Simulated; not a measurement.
**Al2H3: properties of a relaxed candidate**

This session takes a relaxed cell of Al2H3 and sets out to compute bands, density of states and charges.

Method: DFT PBE, scalar-relativistic, plane waves, PAW.

1 further run of the same task is left out (set aside as unsound or not needed).

### Step 1. Starting point

Symmetry: R32, No. 155, trigonal system. Conventional cell: a = 5.127 Å, b = 5.127 Å, c = 5.883 Å, α = 90.00°, β = 90.00°, γ = 120.00°. Al (site symmetry 3) is surrounded by 6 H at 1.94 to 2.03 Å. H (site symmetry 2) is surrounded by 4 Al at 1.94 to 2.03 Å.

As a file:

```cif
data_structure
_symmetry_space_group_name_H-M 'R32:H'
_symmetry_Int_Tables_number 155
_cell_length_a 5.1265
_cell_length_b 5.1265
_cell_length_c 5.8827
_cell_angle_alpha 90.000
_cell_angle_beta 90.000
_cell_angle_gamma 120.000
_cell_volume 133.89
loop_
_atom_site_label
_atom_site_type_symbol
_atom_site_symmetry_multiplicity
_atom_site_Wyckoff_symbol
_atom_site_fract_x
_atom_site_fract_y
_atom_site_fract_z
_atom_site_occupancy
Al1 Al 6 c 0.00000 0.00000 0.25185 1
H1 H 9 e 0.00000 0.72487 0.50000 1
```

It is the end of an earlier relaxation with the same method, from a database cell with other species swapped in; it is a trial structure. At a tolerance of 0.05 Å it has space group R32 (No. 155); it has 8.93 Å³/atom, an uncorrected energy of +0.39 eV/atom over the elements.

### Step 2. Static run: bands, density of states and charges

input.yaml reads:

```yaml
crystal:
  lattice:
    - [2.5632528847, 1.4798947414, 1.9609121897]
    - [-2.5632528847, 1.4798947414, 1.9609121897]
    - [0.0, -2.9597894875, 1.9609121862]
  atoms:
    - { symbol: Al, position: [0.2518549286, 0.2518549286, 0.2518549286] }
    - { symbol: Al, position: [0.7481450714, 0.7481450714, 0.7481450714] }
    - { symbol: H, position: [0.5, 0.2248693604, 0.7751306396] }
    - { symbol: H, position: [0.7751306396, 0.5, 0.2248693604] }
    - { symbol: H, position: [0.2248693604, 0.7751306396, 0.5] }
basis:
  ecutwfc: 420
kpoints:
  mp_grid: { grid: [12, 12, 12] }
  band_path:
    path:
      - [[0.0, 0.0, 0.0], [0.5, 0.0, 0.0], [0.5, -0.5, 0.5], [0.45928625, -0.54071375, 0.45928625]]
      - [[0.45928625, 0.45928625, 0.45928625], [0.0, 0.0, 0.0], [0.5, -0.5, 0.0]]
    npoints: 14
hamiltonian:
  xc: pbe
scf:
  occupations: { method: gaussian, width: 0.1 }
  n_extra_bands: 12
output:
  forces: true
  stress: true
  eigenvalues: true
  populations: true
  dos: { projected: true, de: 0.02, nscf_kmesh: { grid: [15, 15, 15] } }
  bader: true
  write_density: true
  write_potential: true
  elf: true
  volumetric_format: npy
```

Run with:

```console
$ dft run input.yaml --threads 1 --pin off --max-ram 2560MiB --backend cpu --events-out ev --progress --plain --runs-dir out
```

What it wrote (excerpt; [...] marks lines left out):

```text
Warning: RAYON_NUM_THREADS=1 ignored (pool sized by the plan → 1); use --threads N
scf.n_extra_bands = 12 over 5 filled bands (N_el = 9.0): the run solves 17 bands
[...]
Pseudopotentials: kind: paw
Pseudopotential: Al, paw, valence charge 3, recommended cutoff 420 eV (normal), Al.paw
Pseudopotential: H, paw, valence charge 1, recommended cutoff 420 eV (normal), H.paw
Functional definition: PBE
[...]
Crystal: 5 atoms, lattice volume = 44.630 Å³
Basis set: ecut = 420 eV, 853 PW (Γ), exchange–correlation on 48×48×48 points (8 copies of the dense FFT grid, shifted against one another)
Bands: 17, of which v1, the nominal top of the filled ones, is band 5 counted from 1 (4 counted from 0)
Symmetry: 6 space group operations
Space group: R32 (ITA 155), of the structure as read, at distance tolerance 3.5e-5 Å
k-points: 189 of 1728 (time reversal used)
[...]
SCF iter   1: F=—  HF=-1120.702443 eV  |F-HF|=—  |Δ(HF+E_count)|=         —  Δρ=5.05e-3  dr2=1.39e-2  ethr=1.77e-3  ⟨swp⟩=5.2  Hψ=17978  notcnv=0  defer=30
[...]
SCF iter   6: F=-1120.699338 eV  HF=-1120.699338 eV  |F-HF|=4.79e-10  |Δ(HF+E_count)|=   1.03e-9  Δρ=1.24e-6  dr2=7.39e-10  ethr=5.78e-11  ⟨swp⟩=8.2  Hψ=18722  notcnv=0
[...]
NSCF: frozen V_eff on 72 k-points
NSCF: frozen V_eff on 344 k-points
SCF converged after 6 iterations
Free energy (F): -1120.699338 eV
[...]
E sigma→0 (E₀):  -1120.697504 eV
Entropy (-TS):   -0.003667 eV (-0.733 meV/atom)
Fermi energy:    6.538123 eV
[...]
--- Forces (eV/Å), atoms counted from 1 ---
  atom   1  Al    -0.00000000    -0.00000000     0.00096127
  atom   2  Al    -0.00000000     0.00000000    -0.00096127
  atom   3  H     -0.00073429     0.00127182     0.00000000
  atom   4  H     -0.00073429    -0.00127182    -0.00000000
  atom   5  H      0.00146857     0.00000000     0.00000000
[...]
--- Stress (GPa, compression-positive) ---
       -0.042109       0.000000       0.000000
        0.000000      -0.042109      -0.000000
        0.000000      -0.000000      -0.033306
  P = ⅓ Tr σ = -0.0392 GPa (-0.392 kbar)
--- Band table (eV; the first three rows and the last of 189) ---
  k-point 0: bands = ["-5.8547", "2.6527", "2.6527", "6.1860", "7.7100", "7.7100", "8.1302", "13.7304", "15.4319", "15.4319", "16.5244", "16.5244", "16.8726", "16.8726", "17.2526", "17.3992", "20.7275"]
[...]
--- Löwdin populations: 5 sites ---
  site symbol       q [e]
     0     Al      2.7448
     1     Al      2.7448
     2      H      1.1319
     3      H      1.1319
     4      H      1.1319
  spilling = 0.012750 (of n_electrons = 9.000000)
--- Bader charges: 5 sites ---
  site symbol  charge [e]  shift [e]
     0     Al      1.4566     0.0011
     1     Al      1.4566     0.0011
     2      H     -0.9711     0.0008
     3      H     -0.9711     0.0008
     4      H     -0.9711     0.0008
  estimated error of the sums over rays = 4.7e-4 e
```

Run time: 77 s. Hardware: 1 thread of Intel Xeon 6975P-C (Granite Rapids), shared host; peak memory 0.47 GiB.

Per atom:

```
atom  Löwdin electrons  Bader charge (e)  Bader volume (Å³)
 Al1              2.74             +1.46               10.1
 Al2              2.74             +1.46               10.1
  H3              1.13             -0.97                8.1
  H4              1.13             -0.97                8.1
  H5              1.13             -0.97                8.1
```

bands.tsv at the labelled points (eV, zero at the Fermi level; the bands nearest the Fermi level):

```tsv
point	band 2	band 3	band 4	band 5	band 6	band 7	band 8	band 9
Γ	-3.88	-3.88	-0.35	1.17	1.17	1.59	7.19	8.89
L	-9.18	-1.92	-0.10	1.70	2.67	2.68	4.29	4.44
T	-6.67	-5.45	-2.18	-2.11	-1.55	-1.55	-0.99	12.89
P0	-6.19	-5.77	-2.60	-1.94	-1.86	-1.03	-0.28	12.75
P2	-6.19	-5.77	-2.60	-1.94	-1.86	-1.03	-0.28	12.75
Γ	-3.88	-3.88	-0.35	1.17	1.17	1.59	7.19	8.89
F	-7.19	-6.41	-4.57	2.47	3.54	4.20	4.79	5.66
```

Counts of states by energy window (eV from the Fermi level), total and by projection:

```
from  to  total  Al 3s  Al 3p  H 1s
  -8  -7   0.95   0.10   0.40  0.44
  -7  -6   0.59   0.06   0.23  0.30
  -6  -5   0.66   0.12   0.18  0.36
  -5  -4   0.73   0.14   0.23  0.35
  -4  -3   0.94   0.28   0.30  0.34
  -3  -2   0.98   0.34   0.28  0.34
  -2  -1   0.88   0.33   0.34  0.19
  -1   0   0.93   0.28   0.49  0.12
   0   1   1.02   0.30   0.54  0.13
   1   2   1.24   0.29   0.70  0.18
   2   3   1.24   0.27   0.69  0.18
   3   4   1.24   0.23   0.72  0.15
   4   5   1.28   0.18   0.75  0.15
   5   6   1.42   0.16   0.78  0.19
```

A further 2 or so states lie below the table's range.

The maps below are laid out on this run's own conventional cell (a, b, c = 5.127, 5.127, 5.883 Å).

Density in a lattice plane of the grid's cell (edges 5.13 and 5.88 Å, at 0.333 of the third edge), which holds Al and H.

Ten even steps from '0' (0.07 e/Å³) to '9' (1.33 e/Å³):
```
00000011111110000000
00000123432111110000
00001137962111100000
00001136852111100000
00000112321111110000
00000001111100000000
00000000111000000000
00000111111000000000
00001343211000000000
00012575311100000000
00012343211100000000
00001121100001100000
00001110000000000000
00001110000000000000
00001222100001100000
00012464211100000000
00012465311000000000
00001233211000000000
00000111111000000000
00000000111000000000
```
Columns run along the first of these edges and rows up along the second, over one cell in 20 and 20 even steps from the bottom left corner. Atoms in the plane (fractional): Al at (0.67, 0.59), Al at (0.67, 0.08), H at (0.39, 0.83).

ELF in the same plane.

Values, 12 rows by 10 columns:
```
0.22 0.31 0.35 0.66 0.86 0.71 0.49 0.45 0.37 0.22
0.22 0.40 0.55 0.93 1.00 0.88 0.45 0.41 0.31 0.19
0.22 0.31 0.35 0.66 0.86 0.71 0.49 0.45 0.37 0.22
0.21 0.19 0.16 0.16 0.25 0.43 0.13 0.05 0.31 0.31
0.21 0.22 0.55 0.79 0.65 0.53 0.09 0.23 0.23 0.42
0.22 0.34 0.85 0.99 0.89 0.69 0.22 0.12 0.48 0.43
0.21 0.33 0.64 0.80 0.57 0.41 0.66 0.70 0.55 0.30
0.21 0.29 0.31 0.22 0.12 0.22 0.60 0.68 0.44 0.22
0.22 0.33 0.63 0.80 0.57 0.41 0.66 0.70 0.55 0.31
0.22 0.33 0.85 0.99 0.88 0.69 0.22 0.12 0.48 0.43
0.22 0.22 0.54 0.79 0.65 0.53 0.09 0.23 0.23 0.42
0.21 0.19 0.16 0.16 0.25 0.43 0.13 0.05 0.31 0.30
```
Columns run along the first of these edges and rows up along the second, over one cell in 10 and 12 even steps from the bottom left corner. Atoms in the plane (fractional): Al at (0.67, 0.59), Al at (0.67, 0.08), H at (0.39, 0.83).

Both are smooth fields of the valence electrons: close to the nuclei they are not physical.

Maxima of ELF outside the ion cores: 1.00 at H; 0.76 on the Al–Al line, 1.1 Å from Al; 0.75 beside Al, off the lines to its neighbours, 1.1 Å from Al.

### Step 3. Changed: symmetry.detect false, pseudopotentials.kind nc

input.yaml reads:

```yaml
crystal:
  lattice:
    - [2.5632528847, 1.4798947414, 1.9609121897]
    - [-2.5632528847, 1.4798947414, 1.9609121897]
    - [0.0, -2.9597894875, 1.9609121862]
  atoms:
    - { symbol: Al, position: [0.2518549286, 0.2518549286, 0.2518549286] }
    - { symbol: Al, position: [0.7481450714, 0.7481450714, 0.7481450714] }
    - { symbol: H, position: [0.5, 0.2248693604, 0.7751306396] }
    - { symbol: H, position: [0.7751306396, 0.5, 0.2248693604] }
    - { symbol: H, position: [0.2248693604, 0.7751306396, 0.5] }
  symmetry: { detect: false }
basis:
  ecutwfc: 420
kpoints:
  mp_grid: { grid: [12, 12, 12] }
hamiltonian:
  xc: pbe
  pseudopotentials: { kind: nc }
scf:
  occupations: { method: gaussian, width: 0.1 }
output:
  forces: true
  eigenvalues: true
  stress: true
```

Run with:

```console
$ dft run input.yaml --threads 1 --pin off --max-ram 2560MiB --backend cpu --events-out ev --progress --plain --runs-dir out
```

What it wrote (excerpt; [...] marks lines left out):

```text
Warning: basis.ecutwfc = 420 eV is below the records' recommended 979.609905 eV, and the density's cutoff is lower with it unless basis.ecutrho_ratio is high enough to keep the records' density cutoff: compare with a run at a higher cutoff
Warning: RAYON_NUM_THREADS=1 ignored (pool sized by the plan → 1); use --threads N
[...]
Pseudopotentials: kind: nc
Pseudopotential: Al, nc, valence charge 3, recommended cutoff 544.227725 eV (normal), Al.nc.paw
Pseudopotential: H, nc, valence charge 1, recommended cutoff 979.609905 eV (normal), H.nc.paw
Functional definition: PBE
[...]
Crystal: 5 atoms, lattice volume = 44.630 Å³
Basis set: ecut = 420 eV, 853 PW (Γ), exchange–correlation on 48×48×48 points (8 copies of the dense FFT grid, shifted against one another)
Bands: 10, of which v1, the nominal top of the filled ones, is band 5 counted from 1 (4 counted from 0)
Symmetry: 1 space group operations
k-points: 868 of 1728 (time reversal used)
[...]
SCF iter   1: F=—  HF=-380.540929 eV  |F-HF|=—  |Δ(HF+E_count)|=         —  Δρ=5.55e-2  dr2=1.43e0  ethr=3.10e-3  ⟨swp⟩=5.6  Hψ=59061  notcnv=0
[...]
SCF iter   7: F=-379.975969 eV  HF=-379.975969 eV  |F-HF|=5.99e-10  |Δ(HF+E_count)|=   1.73e-8  Δρ=1.72e-6  dr2=5.68e-10  ethr=2.68e-10  ⟨swp⟩=1.4  Hψ=24228  notcnv=0
[...]
SCF converged after 7 iterations
Free energy (F): -379.975969 eV
[...]
E sigma→0 (E₀):  -379.974122 eV
Entropy (-TS):   -0.003695 eV (-0.739 meV/atom)
Fermi energy:    6.540341 eV
[...]
--- Forces (eV/Å), atoms counted from 1 ---
  atom   1  Al    -0.00000098    -0.00000153     0.00101592
  atom   2  Al     0.00000109     0.00000147    -0.00101591
  atom   3  H      0.00017097    -0.00029564    -0.00000075
  atom   4  H      0.00017173     0.00029608     0.00000163
  atom   5  H     -0.00034284    -0.00000040    -0.00000090
[...]
--- Stress (GPa, compression-positive) ---
        0.191516      -0.000000       0.000001
       -0.000000       0.191516       0.000002
        0.000001       0.000002       0.317124
  P = ⅓ Tr σ = 0.2334 GPa (2.334 kbar)
--- Band table (eV; the first three rows and the last of 868) ---
  k-point 0: bands = ["-5.8579", "2.6847", "2.6847", "6.1836", "7.7096", "7.7096", "8.1211", "13.7715", "15.4374", "15.4374"]
[...]
```

Wall time 19 s (1 thread of Intel Xeon 6975P-C (Granite Rapids), shared host); peak memory 0.58 GiB.

| run | ending | energy change | pressure (GPa) | gap (eV) | force (eV/Å) | cycles | time |
| --- | --- | --- | --- | --- | --- | --- | --- |
| step 2 | converged | - | 0.0 | 0.00 | 0.00 | 6 | 77 s |
| variant | converged | not comparable | 0.2 | 0.00 | 0.00 | 7 | 19 s |

A change of potentials puts the total energy on another scale; pressure, gap, moments and forces, where computed, barely move. The cutoff is far under what these potentials recommend, so these values carry a basis error that can be large.

### Step 4. Outcome

```
                 quantity                 value
                      gap          none (metal)
states at the Fermi level  0.80 per eV per cell
            Bader charges   Al +1.46, H -0.97 e
```

**Reading.** It comes out metallic. Of the projected weight within 0.25 eV of the Fermi level, the largest part is Al 3p (58 %) and Al 3s (30 %). Charge transfer between the atoms is strong (Bader charges up to 1.5 e).
